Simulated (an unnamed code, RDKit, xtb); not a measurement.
**Isomers of C4H8O2Si2, a sample narrowed down**

A sample of isomers of C4H8O2Si2 is drawn. Aim: find which of them has the lowest free energy at 298.15 K, then its properties. The sample is small against all isomers, and the most stable one of this formula need not be in it.

The funnel: GFN2-xTB relaxations, single points with a density functional, relaxations at B3LYP/def2-SVP, harmonic vibrations (at GFN2-xTB), and a last energy at a higher level. All values are calculated.

### Step 1. Drawing up candidates

Isomers were taken from a list of plausible structures; this is a sample, not all of them. That gives 14 candidates.

```tsv
label	SMILES	spin
c057	C#C[Si@]1(O)CC[SiH2]O1	singlet
c067	C=C[Si@]1(O)C[SiH2]C1=O	singlet
c104	C[SiH2]C#C[SiH2]OC=O	singlet
c147	O[Si@H]([SiH3])c1ccco1	singlet
c161	O=C1CC(=O)[C@@H]([SiH3])[SiH2]1	singlet
c189	O=C(O)C#C[SiH2]C[SiH3]	singlet
c234	C=CC#C[Si@H](O)O[SiH3]	singlet
c299	C#C[C@@H]([SiH2][SiH3])C(=O)O	singlet
c387	[SiH3]O[SiH2]c1ccco1	singlet
c394	C#C[Si](O)(O)[SiH2]C=C	singlet
c422	O=C1OC[Si@@H]1[SiH]1CC1	singlet
c792	O=C(O)C[SiH2]C#C[SiH3]	singlet
c925	C=C1O[SiH2]C=C[Si@@H]1O	singlet
c937	Oc1ccc([SiH2][SiH3])o1	singlet
```

Candidates are built by distance geometry, with a force field where one applies, in up to four conformers (letters a to d).

### Step 2. Search with GFN2-xTB

All 27 starts are relaxed the same way. One of them, c387b (taken from a list of plausible isomers, embedded by distance geometry and MMFF94), in full:

start.xyz reads:

```xyz
16
c387b
C      0.275054    -0.322653     0.400982
C      0.174961    -1.123252     1.575493
C     -0.598751    -2.230479     1.247732
C     -0.886224    -2.144673    -0.039870
O      0.162512     2.199499    -1.088943
O     -0.374025    -1.061128    -0.590590
Si    -1.404051     2.769487    -1.145909
Si     1.078106     1.279755    -0.083864
H     -2.290489     1.628275    -1.440798
H     -1.760022     3.423529     0.102011
H     -1.485082     3.743553    -2.240504
H      1.344846     2.025145     1.195332
H      2.398486     1.026035    -0.704895
H      0.579984    -0.775738     2.550144
H     -0.858775    -3.042738     1.933184
H     -1.407617    -2.789180    -0.777628
```

On the command line:

```console
$ xtb start.xyz --gfn 2 --opt
```

Standard output, cut to the lines that bear on the results:

```text
* xtb version 6.7.1
[...]
          :  # basis functions                  52          :
[...]
          :  # electrons                        44          :
[...]
          :  Hamiltonian                  GFN2-xTB          :
[...]
          :  net charge                          0          :
          :  unpaired electrons                  0          :
[...]
   *** convergence criteria satisfied after 14 iterations ***
[...]
   *** GEOMETRY OPTIMIZATION CONVERGED AFTER 59 ITERATIONS ***
[...]
   *** convergence criteria satisfied after 3 iterations ***
[...]
         ::                     SUMMARY                     ::
         :::::::::::::::::::::::::::::::::::::::::::::::::::::
         :: total energy             -24.331716320304 Eh    ::
         :: gradient norm              0.000700403282 Eh/a0 ::
         :: HOMO-LUMO gap              4.369787098664 eV    ::
         ::.................................................::
         :: SCC energy               -24.610668049837 Eh    ::
         :: -> isotropic ES            0.054625668160 Eh    ::
         :: -> anisotropic ES          0.003778254201 Eh    ::
         :: -> anisotropic XC          0.003518452507 Eh    ::
         :: -> dispersion             -0.013296683464 Eh    ::
         :: repulsion energy           0.278951729533 Eh    ::
         :: add. restraining           0.000000000000 Eh    ::
         :: total charge              -0.000000000000 e     ::
         :::::::::::::::::::::::::::::::::::::::::::::::::::::
[...]
        22        2.0000           -0.3847218             -10.4688 (HOMO)
        23                         -0.2241351              -6.0990 (LUMO)
[...]
     #   Z          covCN         q      C6AA      α(0)
     1   6          2.985    -0.011    28.278     8.723
     2   6          3.034    -0.065    29.590     8.922
     3   6          3.002    -0.063    29.540     8.916
     4   6          3.062     0.072    26.342     8.416
     5   8          1.540    -0.445    21.832     6.303
     6   8          1.736    -0.189    17.155     5.593
     7  14          3.607     0.521    97.474    18.957
     8  14          3.572     0.517    98.138    19.055
     9   1          0.919    -0.092     5.304     3.602
    10   1          0.919    -0.093     5.332     3.611
    11   1          0.919    -0.091     5.258     3.586
    12   1          0.918    -0.080     4.897     3.461
    13   1          0.919    -0.079     4.891     3.459
    14   1          0.926     0.024     2.678     2.559
[...]
molecular dipole:
                 x           y           z       tot (Debye)
 q only:        0.011      -0.000       0.013
   full:       -0.090      -0.290       0.091       0.806
molecular quadrupole (traceless):
[...]
          | TOTAL ENERGY              -24.331716320304 Eh   |
          | GRADIENT NORM               0.000700403282 Eh/α |
          | HOMO-LUMO GAP               4.369787098664 eV   |
           -------------------------------------------------
[...]
```

### Step 3. What the search left

27 of the 27 relaxations converged; 1 ended on a minimum already found. 26 distinct structures remain, the lowest 22 here:

```tsv
label	start	SMILES after	spin	energy (kcal/mol)
c387b	drawn	[SiH3]O[SiH2]c1ccco1	singlet	0.0
c387a	drawn	[SiH3]O[SiH2]c1ccco1	singlet	0.0
c234a	drawn	C=CC#C[Si@H](O)O[SiH3]	singlet	20.9
c234c	drawn	C=CC#C[Si@H](O)O[SiH3]	singlet	20.9
c234b	drawn	C=CC#C[Si@H](O)O[SiH3]	singlet	20.9
c234d	drawn	C=CC#C[Si@H](O)O[SiH3]	singlet	21.5
c057a	drawn	C#C[Si@]1(O)CC[SiH2]O1	singlet	25.4
c057b	drawn	C#C[Si@]1(O)CC[SiH2]O1	singlet	26.3
c925a	drawn	C=C1O[SiH2]C=C[Si@@H]1O	singlet	43.3
c147b	drawn	O[Si@H]([SiH3])c1ccco1	singlet	47.9
c147a	drawn	O[Si@H]([SiH3])c1ccco1	singlet	48.0
c104a	drawn	C[SiH2]C#C[SiH2]OC=O	singlet	75.8
c937a	drawn	Oc1ccc([SiH2][SiH3])o1	singlet	77.3
c161a	drawn	O=C1CC(=O)[C@@H]([SiH3])[SiH2]1	singlet	82.6
c394b	drawn	C#C[Si](O)(O)[SiH2]C=C	singlet	85.6
c394c	drawn	C#C[Si](O)(O)[SiH2]C=C	singlet	87.0
c394a	drawn	C#C[Si](O)(O)[SiH2]C=C	singlet	87.5
c792a	drawn	O=C(O)C[SiH2]C#C[SiH3]	singlet	96.9
c299c	drawn	C#C[C@@H]([SiH2][SiH3])C(=O)O	singlet	105.6
c299d	drawn	C#C[C@@H]([SiH2][SiH3])C(=O)O	singlet	106.1
c189a	drawn	O=C(O)C#C[SiH2]C[SiH3]	singlet	107.4
c299b	drawn	C#C[C@@H]([SiH2][SiH3])C(=O)O	singlet	107.9
```

### Step 4. Second filter: single points

A choice of the minima (the low ones first, few conformers of a pattern, up to a cap) and the lowest that fell apart get a single point at r2SCAN-D4/def2-SVP on the tight-binding geometry, and one at HF/STO-3G for comparison. The lowest singlets are also tried as triplets at the same geometry (label ending in t). Within 30 kcal/mol but not screened, among others: c234b, c234d. The first, c387b:

input.yaml reads:

```yaml
crystal:
  periodic: [false, false, false]
  atoms:
    - {symbol: C, position_ang: [0.237550, -0.227815, 0.579425]}
    - {symbol: C, position_ang: [0.599883, -1.356144, 1.266681]}
    - {symbol: C, position_ang: [-0.460827, -2.278290, 1.133922]}
    - {symbol: C, position_ang: [-1.400142, -1.647763, 0.374356]}
    - {symbol: O, position_ang: [0.079752, 2.297165, -0.667102]}
    - {symbol: O, position_ang: [-0.990265, -0.420122, 0.037882]}
    - {symbol: Si, position_ang: [-1.327179, 2.477727, -1.463607]}
    - {symbol: Si, position_ang: [1.069251, 1.423958, 0.265856]}
    - {symbol: H, position_ang: [-1.430934, 1.423286, -2.468868]}
    - {symbol: H, position_ang: [-2.418773, 2.401081, -0.495031]}
    - {symbol: H, position_ang: [-1.193400, 3.807342, -2.053482]}
    - {symbol: H, position_ang: [1.239993, 2.174496, 1.509756]}
    - {symbol: H, position_ang: [2.309094, 1.257778, -0.491825]}
    - {symbol: H, position_ang: [1.517595, -1.499714, 1.799753]}
    - {symbol: H, position_ang: [-0.519450, -3.266462, 1.543044]}
    - {symbol: H, position_ang: [-2.363234, -1.961084, 0.021117]}
basis:
  gaussian:
    orbitals: def2-SVP
hamiltonian:
  xc: r2scan
  dispersion: d4
scf:
  lower_state_search: off
```

On the command line:

```console
$ dft run input.yaml --threads 4 --pin off --max-ram 7830MiB --events-out events.jsonl --progress --plain --runs-dir runs
```

Standard output, cut to the lines that bear on the results:

```text
Warning: RAYON_NUM_THREADS=4 ignored (pool sized by the plan → 4); use --threads N
Functional definition: r2SCAN
  name "r2SCAN"
[...]
1774 factors; their error is unknown
[...]
mean field -24111.48256631 eV, -886.0806409622 hartree, gradient 3.7e-6 eV, S^2 0.000000; 0 other end points of the search recorded, 0 dependent functions left out
reference -24111.48257971 eV, -886.0806414546 hartree; 38, 38 occupied and 122, 122 virtual orbitals, 1774 factors
Total energy: -24111.60470664 eV, -886.0851295364 hartree
Checks for a lower state left out: stability, starts, cluster_reference, orbital_swaps, neighbouring_geometries, increment
```

Run time: 2.5 s. Hardware: 4 threads of Arm Neoverse V1, shared host; peak memory 0.22 GiB.

Relative energies in kcal/mol, each column from its lowest structure that stays in one piece:

```tsv
label	SMILES	spin	GFN2-xTB	HF/STO-3G	r2SCAN-D4/def2-SVP
c057a	C#C[Si@]1(O)CC[SiH2]O1	singlet	25.4	0.0	0.0
c057b	C#C[Si@]1(O)CC[SiH2]O1	singlet	26.3	1.2	1.1
c387a	[SiH3]O[SiH2]c1ccco1	singlet	0.0	13.7	21.1
c387b	[SiH3]O[SiH2]c1ccco1	singlet	0.0	13.6	21.1
c234a	C=CC#C[Si@H](O)O[SiH3]	singlet	20.9	56.6	24.0
c234c	C=CC#C[Si@H](O)O[SiH3]	singlet	20.9	57.4	24.1
c387at	[SiH3]O[SiH2]c1ccco1	triplet	–	–	110.0
c057at	C#C[Si@]1(O)CC[SiH2]O1	triplet	–	–	118.2
```

Measured from c057a, GFN2-xTB misplaces c387b by 46 kcal/mol against r2SCAN-D4/def2-SVP, so minima dropped on its energies alone could hide the lowest isomer.

### Step 5. Third filter: density-functional geometries

3 candidates are relaxed at B3LYP/def2-SVP (chosen among the lowest in one piece, one conformer a pattern). The first, c057a:

input.yaml reads:

```yaml
crystal:
  periodic: [false, false, false]
  atoms:
    - symbol: C
      position_ang: [-0.494947, 0.253496, 4.319065]
    - symbol: C
      position_ang: [-0.157728, 0.807048, 3.307764]
    - symbol: C
      position_ang: [-0.961502, 1.583680, 0.351274]
    - symbol: C
      position_ang: [-0.229829, 1.173722, -0.939312]
    - symbol: O
      position_ang: [0.823033, 3.193876, 1.995517]
    - symbol: O
      position_ang: [1.538726, 0.774460, 1.066713]
    - symbol: Si
      position_ang: [0.331374, 1.667342, 1.741382]
    - symbol: Si
      position_ang: [1.326480, 0.185531, -0.443384]
    - symbol: H
      position_ang: [-0.783262, -0.234153, 5.206000]
    - symbol: H
      position_ang: [1.686292, 3.358999, 2.366233]
    - symbol: H
      position_ang: [-1.701121, 0.822137, 0.603892]
    - symbol: H
      position_ang: [-1.509961, 2.513868, 0.209542]
    - symbol: H
      position_ang: [-0.902432, 0.640289, -1.610954]
    - symbol: H
      position_ang: [0.081740, 2.075645, -1.470570]
    - symbol: H
      position_ang: [1.096031, -1.251880, -0.324664]
    - symbol: H
      position_ang: [2.533842, 0.544811, -1.178265]
basis:
  gaussian: {orbitals: def2-SVP}
relax: {f_tol: 0.006}
scf: {lower_state_search: "off"}
total_charge: 0
hamiltonian: {xc: {name: B3LYP}}
```

On the command line:

```console
$ dft run input.yaml --threads 4 --pin off --max-ram 7830MiB --events-out events.jsonl --progress --plain --runs-dir runs
```

Standard output, cut to the lines that bear on the results:

```text
Warning: RAYON_NUM_THREADS=4 ignored (pool sized by the plan → 4); use --threads N
[...]
Functional definition: B3LYP
  name "B3LYP"
[...]
1713 factors; integrals over basis functions are off by at most 6.0e-4 eV
[...]
mean field -24119.43364884 eV, -886.3728378556 hartree, gradient 2.7e-6 eV, S^2 0.000000; 0 other end points of the search recorded, 0 dependent functions left out
[...]
reference -24119.43395798 eV, -886.3728492161 hartree; 38, 38 occupied and 122, 122 virtual orbitals, 1713 factors
relax step   1: F+E_penalty+E_count = -24119.43364884 eV  Δ(F+E_penalty+E_count) = +0.000e0 eV  max|allowed force component| = 1.639e0 eV/Å  Δτ_max = 0.0000 Å  (17 SCF iters, accepted)
[...]
relax step   3: F+E_penalty+E_count = -24119.64707119 eV  Δ(F+E_penalty+E_count) = -3.654e-2 eV  max|allowed force component| = 2.222e-1 eV/Å  Δτ_max = 0.0698 Å  (22 SCF iters, accepted)
[...]
Atom 7 at     1.336177     0.170634    -0.544407 Å, force     0.000873     0.001186    -0.001459 eV/Å
Atom 8 at    -0.815569     0.025057     5.373667 Å, force    -0.000390    -0.000163     0.001171 eV/Å
Atom 9 at     1.467225     3.327595     2.657721 Å, force    -0.003421    -0.001263    -0.002521 eV/Å
Atom 10 at    -1.637866     0.674840     0.607142 Å, force    -0.000794    -0.000548    -0.000634 eV/Å
Atom 11 at    -1.562136     2.417265     0.313158 Å, force     0.001195     0.000414     0.000695 eV/Å
Atom 12 at    -0.860332     0.745038    -1.718935 Å, force     0.000039     0.000491    -0.001503 eV/Å
Atom 13 at     0.150760     2.162120    -1.413646 Å, force     0.000447     0.000299    -0.000159 eV/Å
Atom 14 at     1.103354    -1.300242    -0.637097 Å, force    -0.000179    -0.000066     0.000378 eV/Å
Atom 15 at     2.538927     0.517295    -1.352038 Å, force    -0.000874    -0.000274     0.001203 eV/Å
Dipole moment:    -0.167957     0.017512     0.103294 e Å
Checks for a lower state left out: stability, starts, cluster_reference, orbital_swaps, neighbouring_geometries, increment
```

It took 33 s on 4 threads of Arm Neoverse V1, shared host; peak memory 0.45 GiB.

Energy change by step (eV): 0.0000, -0.1769, -0.2134, -0.2195, -0.2285, -0.2296, -0.2336, -0.2346, -0.2349, -0.2350.

After the run. Bond lengths: C1–C2 1.218 Å, C3–C4 1.559 Å, C2–Si7 1.837 Å, C3–Si7 1.885 Å, O5–Si7 1.660 Å, O6–Si7 1.676 Å, C4–Si8 1.907 Å, O6–Si8 1.689 Å, C1–H9 1.075 Å, O5–H10 0.965 Å, C3–H11 1.104 Å, C3–H12 1.102 Å, C4–H13 1.102 Å, C4–H14 1.104 Å, Si8–H15 1.492 Å, Si8–H16 1.490 Å. Some angles: C1–C2–Si7 178.5°, C3–C4–Si8 107.2°, C4–C3–Si7 107.3°, C2–Si7–C3 115.9°, C2–Si7–O5 109.3°, C2–Si7–O6 108.9°, C3–Si7–O5 109.6°, C3–Si7–O6 100.8°, O5–Si7–O6 112.1°, Si7–O6–Si8 115.8°.

### Step 6. Ranking at B3LYP/def2-SVP

```tsv
label	spin	r2SCAN-D4/def2-SVP (kcal/mol)	B3LYP/def2-SVP, relaxed (kcal/mol)	time
c057a	singlet	0.0	0.0	33 s
c234a	singlet	24.0	17.5	70 s
c387a	singlet	21.1	18.0	99 s
```

c057a: Bond lengths: C1–C2 1.218 Å, C3–C4 1.559 Å, C2–Si7 1.837 Å, C3–Si7 1.885 Å, O5–Si7 1.660 Å, O6–Si7 1.676 Å, C4–Si8 1.907 Å, O6–Si8 1.689 Å, C1–H9 1.075 Å, O5–H10 0.965 Å, C3–H11 1.104 Å, C3–H12 1.102 Å, C4–H13 1.102 Å, C4–H14 1.104 Å, Si8–H15 1.492 Å, Si8–H16 1.490 Å. Some angles: C1–C2–Si7 178.5°, C3–C4–Si8 107.2°, C4–C3–Si7 107.3°, C2–Si7–C3 115.9°, C2–Si7–O5 109.3°, C2–Si7–O6 108.9°, C3–Si7–O5 109.6°, C3–Si7–O6 100.8°, O5–Si7–O6 112.1°, Si7–O6–Si8 115.8°.

c234a: Bond lengths: C1–C2 1.345 Å, C2–C3 1.424 Å, C3–C4 1.224 Å, C4–Si7 1.835 Å, O5–Si7 1.656 Å, O6–Si7 1.651 Å, O6–Si8 1.657 Å, C1–H9 1.093 Å, C1–H10 1.093 Å, C2–H11 1.097 Å, Si7–H12 1.476 Å, O5–H13 0.965 Å, Si8–H14 1.492 Å, Si8–H15 1.489 Å, Si8–H16 1.491 Å. Some angles: C1–C2–C3 124.6°, C2–C3–C4 178.6°, C3–C4–Si7 179.6°, C4–Si7–O5 110.4°, C4–Si7–O6 108.2°, O5–Si7–O6 110.9°, Si7–O6–Si8 157.8°, C1–C2–H11 119.4°, C3–C2–H11 116.0°, C2–C1–H9 121.6°.

c387a: Bond lengths: C1–C2 1.376 Å, C2–C3 1.431 Å, C3–C4 1.367 Å, C1–O6 1.376 Å, C4–O6 1.350 Å, O5–Si7 1.659 Å, C1–Si8 1.866 Å, O5–Si8 1.659 Å, Si7–H9 1.492 Å, Si7–H10 1.491 Å, Si7–H11 1.489 Å, Si8–H12 1.486 Å, Si8–H13 1.490 Å, C2–H14 1.089 Å, C3–H15 1.088 Å, C4–H16 1.088 Å. Some angles: C1–C2–C3 107.2°, C2–C1–O6 108.4°, C2–C1–Si8 132.8°, O6–C1–Si8 118.8°, C2–C3–C4 105.7°, C3–C4–O6 110.7°, C1–O6–C4 108.1°, Si7–O5–Si8 153.0°, C1–Si8–O5 112.1°, C1–C2–H14 125.8°.

### Step 7. Are they minima? Harmonic frequencies

The lowest few in one piece go on as finalists. In this search the thermal terms come from GFN2-xTB at its own nearest minimum. The first, c057a:

start.xyz reads:

```xyz
16
c057a
C     -0.502989     0.426900     4.426654
C     -0.145651     0.877439     3.353255
C     -0.948823     1.503550     0.367433
C     -0.202011     1.214959    -0.969994
O      0.848929     3.149114     1.938704
O      1.555277     0.618424     1.068884
Si     0.351464     1.578883     1.729731
Si     1.336177     0.170634    -0.544407
H     -0.815569     0.025057     5.373667
H      1.467225     3.327595     2.657721
H     -1.637866     0.674840     0.607142
H     -1.562136     2.417265     0.313158
H     -0.860332     0.745038    -1.718935
H      0.150760     2.162120    -1.413646
H      1.103354    -1.300242    -0.637097
H      2.538927     0.517295    -1.352038
```

On the command line:

```console
$ xtb start.xyz --gfn 2 --ohess tight
```

Standard output, cut to the lines that bear on the results:

```text
* xtb version 6.7.1
[...]
          :  # basis functions                  52          :
[...]
          :  # electrons                        44          :
[...]
          :  Hamiltonian                  GFN2-xTB          :
[...]
          :  net charge                          0          :
          :  unpaired electrons                  0          :
[...]
   *** convergence criteria satisfied after 14 iterations ***
[...]
   *** GEOMETRY OPTIMIZATION CONVERGED AFTER 19 ITERATIONS ***
[...]
   *** convergence criteria satisfied after 3 iterations ***
[...]
         ::                     SUMMARY                     ::
         :::::::::::::::::::::::::::::::::::::::::::::::::::::
         :: total energy             -24.291165322168 Eh    ::
         :: gradient norm              0.000751275953 Eh/a0 ::
         :: HOMO-LUMO gap              4.724442653733 eV    ::
         ::.................................................::
         :: SCC energy               -24.617822383414 Eh    ::
         :: -> isotropic ES            0.082467192970 Eh    ::
         :: -> anisotropic ES          0.000849641067 Eh    ::
         :: -> anisotropic XC          0.008285602872 Eh    ::
         :: -> dispersion             -0.012986436070 Eh    ::
         :: repulsion energy           0.326657061247 Eh    ::
         :: add. restraining           0.000000000000 Eh    ::
         :: total charge              -0.000000000000 e     ::
         :::::::::::::::::::::::::::::::::::::::::::::::::::::
[...]
        22        2.0000           -0.3800590             -10.3419 (HOMO)
        23                         -0.2064392              -5.6175 (LUMO)
[...]
molecular dipole:
                 x           y           z       tot (Debye)
 q only:        0.200      -0.059       0.149
   full:        0.055       0.012       0.059       0.207
molecular quadrupole (traceless):
[...]
          | TOTAL ENERGY              -24.291165322203 Eh   |
          | TOTAL ENTHALPY            -24.170658097036 Eh   |
          | TOTAL FREE ENERGY         -24.218207812174 Eh   |
          | GRADIENT NORM               0.000751320166 Eh/α |
[...]
```

### Step 8. Thermal terms of the finalists

As xtb prints them, at 298.15 K, with its own treatment of low modes:

```tsv
label	SMILES	spin	lowest mode (cm⁻¹)	zero-point (kcal/mol)	G − E (kcal/mol)
c057a	C#C[Si@]1(O)CC[SiH2]O1	singlet	53	68.3	45.8
c234a	C=CC#C[Si@H](O)O[SiH3]	singlet	18i	63.5	38.3
c387a	[SiH3]O[SiH2]c1ccco1	singlet	26	64.9	42.1
```

c234a keeps an imaginary mode, a small one that points to a nearly free motion; the harmonic terms are rough for it.

### Step 9. Last filter: a higher level

Each finalist gets a single point at CCSD(T)/def2-SVP + MP2/def2-TZVPP - MP2/def2-SVP.

c057a, CCSD(T)/def2-SVP:

input.yaml reads:

```yaml
crystal:
  periodic: [false, false, false]
  atoms:
    - symbol: C
      position_ang: [-0.502989, 0.426900, 4.426654]
    - symbol: C
      position_ang: [-0.145651, 0.877439, 3.353255]
    - symbol: C
      position_ang: [-0.948823, 1.503550, 0.367433]
    - symbol: C
      position_ang: [-0.202011, 1.214959, -0.969994]
    - symbol: O
      position_ang: [0.848929, 3.149114, 1.938704]
    - symbol: O
      position_ang: [1.555277, 0.618424, 1.068884]
    - symbol: Si
      position_ang: [0.351464, 1.578883, 1.729731]
    - symbol: Si
      position_ang: [1.336177, 0.170634, -0.544407]
    - symbol: H
      position_ang: [-0.815569, 0.025057, 5.373667]
    - symbol: H
      position_ang: [1.467225, 3.327595, 2.657721]
    - symbol: H
      position_ang: [-1.637866, 0.674840, 0.607142]
    - symbol: H
      position_ang: [-1.562136, 2.417265, 0.313158]
    - symbol: H
      position_ang: [-0.860332, 0.745038, -1.718935]
    - symbol: H
      position_ang: [0.150760, 2.162120, -1.413646]
    - symbol: H
      position_ang: [1.103354, -1.300242, -0.637097]
    - symbol: H
      position_ang: [2.538927, 0.517295, -1.352038]
basis:
  gaussian: {orbitals: def2-SVP}
correlation: {method: ccsd_t, frozen_orbitals: {O: 1, H: 0, C: 1, Si: 5}}
```

On the command line:

```console
$ dft run input.yaml --threads 4 --pin off --max-ram 7830MiB --events-out events.jsonl --progress --plain --runs-dir runs
```

Standard output, cut to the lines that bear on the results:

```text
Warning: RAYON_NUM_THREADS=4 ignored (pool sized by the plan → 4); use --threads N
Functional definition: HF
  name "HF"
[...]
1588 factors; integrals over basis functions are off by at most 1.2e-3 eV
[...]
mean field -24038.66385836 eV, -883.4046028031 hartree, gradient 2.0e-6 eV, S^2 0.000000; 0 other end points of the search recorded, 0 dependent functions left out
16 core orbitals not correlated: weight in the atoms' cores, before any rotation towards them, 1.000 or more for the frozen orbitals, at most 0.000 for the correlated occupied ones
reference -24038.66385836 eV, -883.4046028031 hartree; 22, 22 occupied and 122, 122 virtual orbitals, 1588 factors
second order -29.34817937 eV of doubles, -0.00000000 eV of singles
cycle   1  -29.97372684 eV  change   -6.3e-1 eV  update   1.3e-1
[...]
cycle   9  -31.00290157 eV  change   -2.4e-5 eV  update   2.3e-5
perturbative correction -1.01087487 eV, -0.0371489663 hartree
Total energy: -24070.67763480 eV, -884.5810873877 hartree
```

Run time: 54 s. Hardware: 4 threads of Arm Neoverse V1, shared host; peak memory 1.6 GiB.

(Continued in part 2 of 2.)
